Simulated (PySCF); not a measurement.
# CH₆B₂FN: core binding energies at several levels of theory, part 2 of 3

PySCF 2.14.0. Atoms count from 0. Earlier steps stand in the parts before.

**6. Core-electron binding energies: PBE, X2C**

What the job is given:

```
{"job": {"kind": "xps", "xc": "PBE"}, "charge": 0, "multiplicity": 1}
B     -1.927809    -0.031761     0.208394
N     -0.595058    -0.335630     0.448834
C      0.499382    -0.276446    -0.491509
B      1.776387     0.493739    -0.018643
F      1.842470     0.952656     1.220131
H     -2.261652     0.298852    -0.908187
H     -2.716524    -0.104998     1.122063
H     -0.313105    -0.583093     1.391444
H      0.151222     0.176947    -1.436424
H      0.843465    -1.289173    -0.797631
H      2.739949     0.664569    -0.731986
```

With the program's defaults for keys left out, this is: delta-SCF UKS PBE, pcX-2 on the ionised atom, pcseg-1 elsewhere, spin-free X2C.

The program printed:

```text
ground state, core basis on atom 0 (B), 131 functions
  cycle   1  E = -245.82514819  |g| = 4.90e-01
  cycle   2  E = -245.74525928  |g| = 8.38e-01
  cycle   3  E = -245.87828630  |g| = 1.51e-01
  cycle   4  E = -245.88328803  |g| = 3.19e-02
  cycle   5  E = -245.88352523  |g| = 8.99e-03
  cycle   6  E = -245.88353751  |g| = 5.03e-03
  cycle   7  E = -245.88354250  |g| = 1.20e-03
  cycle   8  E = -245.88354379  |g| = 2.54e-04
  E(ground) = -245.88296982 Eh
hole in B 1s of atom 0
  cycle   1  E = -238.31901422  |g| = 1.17e+00
  cycle   2  E = -236.31335076  |g| = 1.94e+00
  cycle   3  E = -238.56526419  |g| = 5.56e-01
  cycle   4  E = -238.69816844  |g| = 2.91e-01
  cycle   5  E = -238.70429865  |g| = 2.53e-01
  cycle   6  E = -238.73332192  |g| = 6.84e-02
  cycle   7  E = -238.73546121  |g| = 2.28e-02
  cycle   8  E = -238.73566508  |g| = 6.87e-03
  cycle   9  E = -238.73570187  |g| = 3.21e-03
  cycle  10  E = -238.73571801  |g| = 1.47e-03
  cycle  11  E = -238.73572377  |g| = 4.66e-04
  E(ion) = -238.73525723 Eh   <S^2> = 0.7996   hole on atom = 1.000   binding energy = 194.499 eV
ground state, core basis on atom 1 (N), 131 functions
  cycle   1  E = -245.89861084  |g| = 9.21e-02
  cycle   2  E = -245.89827766  |g| = 4.64e-02
  cycle   3  E = -245.89782987  |g| = 6.54e-02
  cycle   4  E = -245.89872614  |g| = 6.23e-03
  cycle   5  E = -245.89873918  |g| = 4.76e-04
  E(ground) = -245.89861153 Eh
hole in N 1s of atom 1
  cycle   1  E = -230.33162758  |g| = 1.89e+00
  cycle   2  E = -229.27946649  |g| = 2.37e+00
  cycle   3  E = -230.96932627  |g| = 4.04e-01
  cycle   4  E = -231.02049033  |g| = 1.50e-01
  cycle   5  E = -231.02754409  |g| = 8.05e-02
  cycle   6  E = -231.02980710  |g| = 1.81e-02
  cycle   7  E = -231.02992725  |g| = 4.26e-03
  cycle   8  E = -231.02993464  |g| = 8.56e-04
  cycle   9  E = -231.02993567  |g| = 2.13e-04
  E(ion) = -231.02983880 Eh   <S^2> = 0.7591   hole on atom = 1.000   binding energy = 404.600 eV
ground state, core basis on atom 2 (C), 131 functions
  cycle   1  E = -245.88816804  |g| = 7.55e-02
  cycle   2  E = -245.88773643  |g| = 5.14e-02
  cycle   3  E = -245.88767034  |g| = 5.36e-02
  cycle   4  E = -245.88828971  |g| = 8.42e-03
  cycle   5  E = -245.88830769  |g| = 6.13e-04
  cycle   6  E = -245.88830709  |g| = 3.10e-04
  E(ground) = -245.88808284 Eh
hole in C 1s of atom 2
  cycle   1  E = -234.64961820  |g| = 1.52e+00
  cycle   2  E = -233.03528699  |g| = 2.37e+00
  cycle   3  E = -235.05222014  |g| = 5.56e-01
  cycle   4  E = -235.11056719  |g| = 4.73e-01
  cycle   5  E = -235.19808111  |g| = 9.06e-02
  cycle   6  E = -235.20117177  |g| = 4.27e-02
  cycle   7  E = -235.20184343  |g| = 1.40e-02
  cycle   8  E = -235.20191848  |g| = 2.78e-03
  cycle   9  E = -235.20192280  |g| = 3.65e-04
  E(ion) = -235.20163109 Eh   <S^2> = 0.7604   hole on atom = 1.000   binding energy = 290.793 eV
ground state, core basis on atom 3 (B), 131 functions
  cycle   1  E = -245.88580696  |g| = 5.82e-02
  cycle   2  E = -245.88573373  |g| = 2.73e-02
  cycle   3  E = -245.88570447  |g| = 3.07e-02
  cycle   4  E = -245.88588224  |g| = 6.52e-03
  cycle   5  E = -245.88589204  |g| = 1.06e-03
  cycle   6  E = -245.88589270  |g| = 3.20e-04
  E(ground) = -245.88572104 Eh
hole in B 1s of atom 3
  cycle   1  E = -238.24001123  |g| = 1.17e+00
  cycle   2  E = -235.71157920  |g| = 2.18e+00
  cycle   3  E = -238.44534304  |g| = 5.07e-01
  cycle   4  E = -238.41124900  |g| = 4.87e-01
  cycle   5  E = -238.60857162  |g| = 2.21e-01
  cycle   6  E = -238.63120573  |g| = 1.24e-01
  cycle   7  E = -238.64091828  |g| = 4.00e-02
  cycle   8  E = -238.64222321  |g| = 2.14e-02
  cycle   9  E = -238.64223464  |g| = 1.78e-02
  cycle  10  E = -238.64247629  |g| = 5.45e-03
  cycle  11  E = -238.64249341  |g| = 1.79e-03
  cycle  12  E = -238.64249454  |g| = 1.52e-03
  cycle  13  E = -238.64249677  |g| = 2.86e-04
  E(ion) = -238.64230738 Eh   <S^2> = 0.9145   hole on atom = 1.000   binding energy = 197.103 eV
ground state, core basis on atom 4 (F), 131 functions
  cycle   1  E = -245.93795929  |g| = 1.40e-01
  cycle   2  E = -245.93724773  |g| = 8.14e-02
  cycle   3  E = -245.93689780  |g| = 9.55e-02
  cycle   4  E = -245.93820124  |g| = 4.93e-03
  cycle   5  E = -245.93820727  |g| = 8.27e-04
  cycle   6  E = -245.93820744  |g| = 3.97e-04
  E(ground) = -245.93760888 Eh
hole in F 1s of atom 4
  cycle   1  E = -219.59347130  |g| = 2.61e+00
  cycle   2  E = -218.09511218  |g| = 2.52e+00
  cycle   3  E = -219.41529910  |g| = 1.18e+00
  cycle   4  E = -220.42163448  |g| = 3.86e-01
  cycle   5  E = -220.44506202  |g| = 3.06e-01
  cycle   6  E = -220.48782452  |g| = 1.02e-01
  cycle   7  E = -220.49298398  |g| = 2.38e-02
  cycle   8  E = -220.49324848  |g| = 6.15e-03
  cycle   9  E = -220.49326842  |g| = 1.05e-03
  cycle  10  E = -220.49326904  |g| = 1.90e-04
  E(ion) = -220.49290676 Eh   <S^2> = 0.7539   hole on atom = 1.000   binding energy = 692.386 eV
```

Run time: 16 s. Hardware: 1 thread of Arm Neoverse V1, shared host; peak memory 0.44 GiB.

The holes in one table. −ε is the ground-state orbital energy:

```
     hole  stands for                 environment          ΔSCF (eV)  −ε (eV)   ⟨S²⟩
B1s on B0          B0      boron bonded to N, 2 H             194.50    176.5  0.800
N1s on N1          N1  nitrogen bonded to C, B, H             404.60    381.2  0.759
C1s on C2          C2   sp3 CH2 bonded to B and N             290.79    269.9  0.760
B1s on B3          B3     boron bonded to C, F, H  197.10 (doubtful)    178.7  0.915
F1s on F4          F4        fluorine bonded to B             692.39    661.2  0.754
```

Doubtful: the ion did not converge, its hole moved, or its ⟨S²⟩ is well above 0.75.

**7. X-ray photoelectron lines: HF, X2C**

Settings changed since step 6:

```diff
@@ -1,2 +1,2 @@
-{"job": {"kind": "xps", "xc": "PBE"}, "charge": 0, "multiplicity": 1}
+{"job": {"kind": "xps", "xc": "HF"}, "charge": 0, "multiplicity": 1}
 B     -1.927809    -0.031761     0.208394
```

Method: delta-SCF UKS HF, pcX-2 on the ionised atom, pcseg-1 elsewhere, spin-free X2C.

The program printed:

```text
ground state, core basis on atom 0 (B), 131 functions
  cycle   1  E = -244.70750242  |g| = 5.11e-01
  cycle   2  E = -244.77324410  |g| = 2.55e-01
  cycle   3  E = -244.78503878  |g| = 6.62e-02
  cycle   4  E = -244.78630739  |g| = 9.78e-03
  cycle   5  E = -244.78634574  |g| = 2.62e-03
  cycle   6  E = -244.78634901  |g| = 7.85e-04
  cycle   7  E = -244.78634938  |g| = 2.23e-04
  E(ground) = -244.78634938 Eh
hole in B 1s of atom 0
  cycle   1  E = -237.20046975  |g| = 1.15e+00
  cycle   2  E = -237.49267408  |g| = 4.94e-01
  cycle   3  E = -237.58792646  |g| = 1.48e-01
  cycle   4  E = -237.59750061  |g| = 4.38e-02
  cycle   5  E = -237.59880643  |g| = 1.87e-02
  cycle   6  E = -237.59977877  |g| = 1.71e-02
  cycle   7  E = -237.60090426  |g| = 1.68e-02
  cycle   8  E = -237.60143864  |g| = 1.69e-02
  cycle   9  E = -237.59927813  |g| = 1.60e-02
  cycle  10  E = -237.58884248  |g| = 5.83e-02
[... 30 cycles left out ...]
  cycle  41  E = -237.58820519  |g| = 2.27e-02
  cycle  42  E = -237.59293655  |g| = 1.23e-02
  cycle  43  E = -237.59115700  |g| = 1.44e-02
  cycle  44  E = -237.59181966  |g| = 1.29e-02
  cycle  45  E = -237.59057436  |g| = 1.55e-02
  cycle  46  E = -237.59209004  |g| = 1.21e-02
  cycle  47  E = -237.59358187  |g| = 1.23e-02
  cycle  48  E = -237.58499339  |g| = 3.23e-02
  cycle  49  E = -237.57915163  |g| = 4.86e-02
  cycle  50  E = -237.58902730  |g| = 1.99e-02
hole again with damping 0.5
  cycle   1  E = -237.20046975  |g| = 1.15e+00
  cycle   2  E = -237.49267408  |g| = 4.94e-01
  cycle   3  E = -237.59378208  |g| = 9.03e-02
  cycle   4  E = -237.59698822  |g| = 4.29e-02
  cycle   5  E = -237.59787589  |g| = 2.80e-02
  cycle   6  E = -237.59888801  |g| = 1.88e-02
  cycle   7  E = -237.59975939  |g| = 1.72e-02
  cycle   8  E = -237.60111042  |g| = 1.68e-02
  cycle   9  E = -237.60141308  |g| = 1.69e-02
  cycle  10  E = -237.59954585  |g| = 1.59e-02
[... 60 cycles left out ...]
  cycle  71  E = -237.59384289  |g| = 1.83e-02
  cycle  72  E = -237.59388552  |g| = 1.83e-02
  cycle  73  E = -237.59361474  |g| = 1.80e-02
  cycle  74  E = -237.59357158  |g| = 1.85e-02
  cycle  75  E = -237.59362222  |g| = 1.93e-02
  cycle  76  E = -237.59385495  |g| = 1.80e-02
  cycle  77  E = -237.58969479  |g| = 2.17e-02
  cycle  78  E = -237.59104576  |g| = 2.05e-02
  cycle  79  E = -237.59051934  |g| = 2.24e-02
  cycle  80  E = -237.59362747  |g| = 1.59e-02
hole again, all orbitals by overlap
  cycle   1  E = -237.20046975  |g| = 1.15e+00
  cycle   2  E = -237.49267408  |g| = 4.94e-01
  cycle   3  E = -237.59378208  |g| = 9.03e-02
  cycle   4  E = -237.59698822  |g| = 4.29e-02
  cycle   5  E = -237.59787589  |g| = 2.80e-02
  cycle   6  E = -237.59888801  |g| = 1.88e-02
  cycle   7  E = -237.59975939  |g| = 1.72e-02
  cycle   8  E = -237.60111042  |g| = 1.68e-02
  cycle   9  E = -237.60141308  |g| = 1.69e-02
  cycle  10  E = -237.59954585  |g| = 1.59e-02
[... 60 cycles left out ...]
  cycle  71  E = -237.59384289  |g| = 1.83e-02
  cycle  72  E = -237.59388552  |g| = 1.83e-02
  cycle  73  E = -237.59361474  |g| = 1.80e-02
  cycle  74  E = -237.59357158  |g| = 1.85e-02
  cycle  75  E = -237.59362222  |g| = 1.93e-02
  cycle  76  E = -237.59385495  |g| = 1.80e-02
  cycle  77  E = -237.58969479  |g| = 2.17e-02
  cycle  78  E = -237.59104576  |g| = 2.05e-02
  cycle  79  E = -237.59051934  |g| = 2.24e-02
  cycle  80  E = -237.59362747  |g| = 1.59e-02
  E(ion) = -237.59362747 Eh   <S^2> = 0.7743   hole on atom = 1.000   binding energy = 195.724 eV
ground state, core basis on atom 1 (N), 131 functions
  cycle   1  E = -244.80460285  |g| = 2.99e-02
  cycle   2  E = -244.80468330  |g| = 5.33e-03
  cycle   3  E = -244.80468827  |g| = 3.13e-03
  cycle   4  E = -244.80469020  |g| = 3.11e-04
  E(ground) = -244.80469020 Eh
hole in N 1s of atom 1
  cycle   1  E = -229.23393155  |g| = 1.85e+00
  cycle   2  E = -229.64974996  |g| = 1.02e+00
  cycle   3  E = -229.92690709  |g| = 1.09e-01
  cycle   4  E = -229.93132425  |g| = 2.21e-02
  cycle   5  E = -229.93189056  |g| = 1.13e-02
  cycle   6  E = -229.93209130  |g| = 4.67e-03
  cycle   7  E = -229.93212331  |g| = 1.93e-03
  cycle   8  E = -229.93212855  |g| = 6.81e-04
  cycle   9  E = -229.93212906  |g| = 2.40e-04
  E(ion) = -229.93212906 Eh   <S^2> = 0.7767   hole on atom = 1.000   binding energy = 404.703 eV
ground state, core basis on atom 2 (C), 131 functions
  cycle   1  E = -244.79251402  |g| = 2.86e-02
  cycle   2  E = -244.79259533  |g| = 8.94e-03
  cycle   3  E = -244.79260977  |g| = 3.54e-03
  cycle   4  E = -244.79261241  |g| = 3.29e-04
  E(ground) = -244.79261241 Eh
hole in C 1s of atom 2
  cycle   1  E = -233.53485284  |g| = 1.49e+00
  cycle   2  E = -233.88872944  |g| = 7.59e-01
  cycle   3  E = -234.07621894  |g| = 1.11e-01
  cycle   4  E = -234.08121929  |g| = 2.56e-02
  cycle   5  E = -234.08174032  |g| = 1.60e-02
  cycle   6  E = -234.08211792  |g| = 8.96e-03
  cycle   7  E = -234.08231784  |g| = 2.88e-03
  cycle   8  E = -234.08233651  |g| = 1.02e-03
  cycle   9  E = -234.08233804  |g| = 4.62e-04
  E(ion) = -234.08233804 Eh   <S^2> = 0.7847   hole on atom = 1.000   binding energy = 291.441 eV
ground state, core basis on atom 3 (B), 131 functions
  cycle   1  E = -244.79053232  |g| = 3.00e-02
  cycle   2  E = -244.79066039  |g| = 6.30e-03
  cycle   3  E = -244.79066774  |g| = 2.91e-03
  cycle   4  E = -244.79066951  |g| = 4.44e-04
  E(ground) = -244.79066951 Eh
hole in B 1s of atom 3
  cycle   1  E = -237.12382786  |g| = 1.14e+00
  cycle   2  E = -237.41475318  |g| = 4.35e-01
  cycle   3  E = -237.48704098  |g| = 1.44e-01
  cycle   4  E = -237.49469216  |g| = 3.61e-02
  cycle   5  E = -237.49551505  |g| = 1.38e-02
  cycle   6  E = -237.49585677  |g| = 6.51e-03
  cycle   7  E = -237.49594358  |g| = 2.89e-03
  cycle   8  E = -237.49595864  |g| = 1.39e-03
  cycle   9  E = -237.49596286  |g| = 6.17e-04
  cycle  10  E = -237.49596369  |g| = 2.66e-04
  E(ion) = -237.49596369 Eh   <S^2> = 0.7734   hole on atom = 1.000   binding energy = 198.499 eV
ground state, core basis on atom 4 (F), 131 functions
  cycle   1  E = -244.84682776  |g| = 3.76e-02
  cycle   2  E = -244.84691339  |g| = 7.07e-03
  cycle   3  E = -244.84691973  |g| = 3.88e-03
  cycle   4  E = -244.84692171  |g| = 4.77e-04
  E(ground) = -244.84692171 Eh
hole in F 1s of atom 4
  cycle   1  E = -218.51532486  |g| = 2.56e+00
  cycle   2  E = -219.18773397  |g| = 1.14e+00
  cycle   3  E = -219.39318776  |g| = 7.80e-02
  cycle   4  E = -219.39470378  |g| = 1.67e-02
  cycle   5  E = -219.39488321  |g| = 6.87e-03
  cycle   6  E = -219.39491624  |g| = 1.93e-03
  cycle   7  E = -219.39491884  |g| = 4.63e-04
  E(ion) = -219.39491884 Eh   <S^2> = 0.7603   hole on atom = 1.000   binding energy = 692.584 eV
```

It took 40 s on 1 thread of Arm Neoverse V1, shared host; peak memory 0.44 GiB.

Diagnosis: The run did not converge. Numbers from the part that failed are no properties of the molecule.

**8. X-ray photoelectron lines: SCAN, X2C**

Settings changed since step 7:

```diff
@@ -1,2 +1,2 @@
-{"job": {"kind": "xps", "xc": "HF"}, "charge": 0, "multiplicity": 1}
+{"job": {"kind": "xps", "basis": "pcX-1"}, "charge": 0, "multiplicity": 1}
 B     -1.927809    -0.031761     0.208394
```

Level: delta-SCF UKS SCAN, pcX-1 on the ionised atom, pcseg-1 elsewhere, spin-free X2C.

The program printed:

```text
ground state, core basis on atom 0 (B), 110 functions
  cycle   1  E = -246.02067148  |g| = 5.08e-01
  cycle   2  E = -245.95519501  |g| = 8.17e-01
  cycle   3  E = -246.07319464  |g| = 1.30e-01
  cycle   4  E = -246.07678723  |g| = 2.22e-02
  cycle   5  E = -246.07690577  |g| = 7.06e-03
  cycle   6  E = -246.07691461  |g| = 4.39e-03
  cycle   7  E = -246.07691950  |g| = 1.10e-03
  cycle   8  E = -246.07691968  |g| = 3.93e-04
  E(ground) = -246.07969151 Eh
hole in B 1s of atom 0
  cycle   1  E = -238.49419293  |g| = 1.16e+00
  cycle   2  E = -236.82984952  |g| = 1.77e+00
  cycle   3  E = -238.74656145  |g| = 5.12e-01
  cycle   4  E = -238.87761882  |g| = 2.07e-01
  cycle   5  E = -238.88443993  |g| = 1.71e-01
  cycle   6  E = -238.89655311  |g| = 5.11e-02
  cycle   7  E = -238.89810292  |g| = 2.44e-02
  cycle   8  E = -238.89859929  |g| = 1.30e-02
  cycle   9  E = -238.89897512  |g| = 1.06e-02
  cycle  10  E = -238.89931285  |g| = 6.42e-03
  cycle  11  E = -238.89948191  |g| = 3.04e-03
  cycle  12  E = -238.89951446  |g| = 1.36e-03
  cycle  13  E = -238.89951822  |g| = 3.80e-04
  E(ion) = -238.90234318 Eh   <S^2> = 0.9225   hole on atom = 1.000   binding energy = 195.306 eV
ground state, core basis on atom 1 (N), 110 functions
  cycle   1  E = -246.07735378  |g| = 3.85e-02
  cycle   2  E = -246.07664175  |g| = 6.69e-02
  cycle   3  E = -246.07760587  |g| = 4.56e-03
  cycle   4  E = -246.07761042  |g| = 2.13e-03
  cycle   5  E = -246.07761161  |g| = 3.37e-04
  E(ground) = -246.07766555 Eh
hole in N 1s of atom 1
  cycle   1  E = -230.48216557  |g| = 1.86e+00
  cycle   2  E = -229.85386997  |g| = 2.05e+00
  cycle   3  E = -231.13065901  |g| = 3.83e-01
  cycle   4  E = -231.17760602  |g| = 7.88e-02
  cycle   5  E = -231.17927330  |g| = 4.90e-02
  cycle   6  E = -231.18007154  |g| = 1.44e-02
  cycle   7  E = -231.18014317  |g| = 4.10e-03
  cycle   8  E = -231.18015096  |g| = 1.12e-03
  cycle   9  E = -231.18015154  |g| = 4.43e-04
  E(ion) = -231.17892084 Eh   <S^2> = 0.7648   hole on atom = 1.000   binding energy = 405.415 eV
ground state, core basis on atom 2 (C), 110 functions
  cycle   1  E = -246.07546996  |g| = 4.39e-02
  cycle   2  E = -246.07488804  |g| = 6.61e-02
  cycle   3  E = -246.07583673  |g| = 8.67e-03
  cycle   4  E = -246.07584764  |g| = 4.97e-03
  cycle   5  E = -246.07585348  |g| = 4.07e-04
  E(ground) = -246.07801562 Eh
hole in C 1s of atom 2
  cycle   1  E = -234.80475083  |g| = 1.50e+00
  cycle   2  E = -233.87903306  |g| = 1.96e+00
  cycle   3  E = -235.27667693  |g| = 4.33e-01
  cycle   4  E = -235.32238480  |g| = 3.12e-01
  cycle   5  E = -235.35754580  |g| = 7.14e-02
  cycle   6  E = -235.35910765  |g| = 2.99e-02
  cycle   7  E = -235.35946384  |g| = 8.46e-03
  cycle   8  E = -235.35949752  |g| = 3.17e-03
  cycle   9  E = -235.35950611  |g| = 1.06e-03
  cycle  10  E = -235.35950841  |g| = 3.73e-04
  E(ion) = -235.35973584 Eh   <S^2> = 0.7682   hole on atom = 1.000   binding energy = 291.659 eV
ground state, core basis on atom 3 (B), 110 functions
  cycle   1  E = -246.07463254  |g| = 3.40e-02
  cycle   2  E = -246.07449049  |g| = 3.65e-02
  cycle   3  E = -246.07483094  |g| = 7.54e-03
  cycle   4  E = -246.07483953  |g| = 5.11e-03
  cycle   5  E = -246.07484551  |g| = 4.03e-04
  E(ground) = -246.07843709 Eh
hole in B 1s of atom 3
  cycle   1  E = -238.40659306  |g| = 1.15e+00
  cycle   2  E = -236.30500201  |g| = 1.92e+00
  cycle   3  E = -238.58944816  |g| = 5.20e-01
  cycle   4  E = -238.77478189  |g| = 1.85e-01
  cycle   5  E = -238.73526009  |g| = 3.15e-01
  cycle   6  E = -238.79107166  |g| = 8.97e-02
  cycle   7  E = -238.79475067  |g| = 4.75e-02
  cycle   8  E = -238.79561290  |g| = 2.27e-02
  cycle   9  E = -238.79552796  |g| = 2.71e-02
  cycle  10  E = -238.79590629  |g| = 1.46e-02
  cycle  11  E = -238.79605160  |g| = 3.80e-03
  cycle  12  E = -238.79606230  |g| = 9.09e-04
  cycle  13  E = -238.79606260  |g| = 2.93e-04
  E(ion) = -238.80093675 Eh   <S^2> = 0.9670   hole on atom = 1.000   binding energy = 198.031 eV
ground state, core basis on atom 4 (F), 110 functions
  cycle   1  E = -246.07396183  |g| = 3.53e-02
  cycle   2  E = -246.07395958  |g| = 1.72e-02
  cycle   3  E = -246.07398243  |g| = 1.29e-02
  cycle   4  E = -246.07400443  |g| = 2.88e-03
  cycle   5  E = -246.07400602  |g| = 4.10e-04
  E(ground) = -246.07869406 Eh
hole in F 1s of atom 4
  cycle   1  E = -219.70414448  |g| = 2.57e+00
  cycle   2  E = -219.32538015  |g| = 2.15e+00
  cycle   3  E = -220.44445988  |g| = 4.48e-01
  cycle   4  E = -220.53300799  |g| = 2.39e-01
  cycle   5  E = -220.57129562  |g| = 4.39e-02
  cycle   6  E = -220.57241081  |g| = 1.26e-02
  cycle   7  E = -220.57249808  |g| = 4.06e-03
  cycle   8  E = -220.57250569  |g| = 1.27e-03
  cycle   9  E = -220.57250614  |g| = 5.40e-04
  cycle  10  E = -220.57250637  |g| = 2.17e-04
  E(ion) = -220.58379430 Eh   <S^2> = 0.7560   hole on atom = 1.000   binding energy = 693.752 eV
```

Wall time 21 s (1 thread of Arm Neoverse V1, shared host); peak memory 0.44 GiB.

Binding energies by hole, beside the orbital energy of the ground state; the difference holds orbital relaxation and, for a density functional, its self-interaction error:

```
     hole  stands for                 environment          ΔSCF (eV)  −ε (eV)   ⟨S²⟩
B1s on B0          B0      boron bonded to N, 2 H  195.31 (doubtful)    179.4  0.922
N1s on N1          N1  nitrogen bonded to C, B, H             405.42    386.2  0.765
C1s on C2          C2   sp3 CH2 bonded to B and N             291.66    274.3  0.768
B1s on B3          B3     boron bonded to C, F, H  198.03 (doubtful)    181.7  0.967
F1s on F4          F4        fluorine bonded to B             693.75    667.0  0.756
```

Doubtful: the ion did not converge, its hole moved, or its ⟨S²⟩ is well above 0.75.

[end of part 2 of 3]
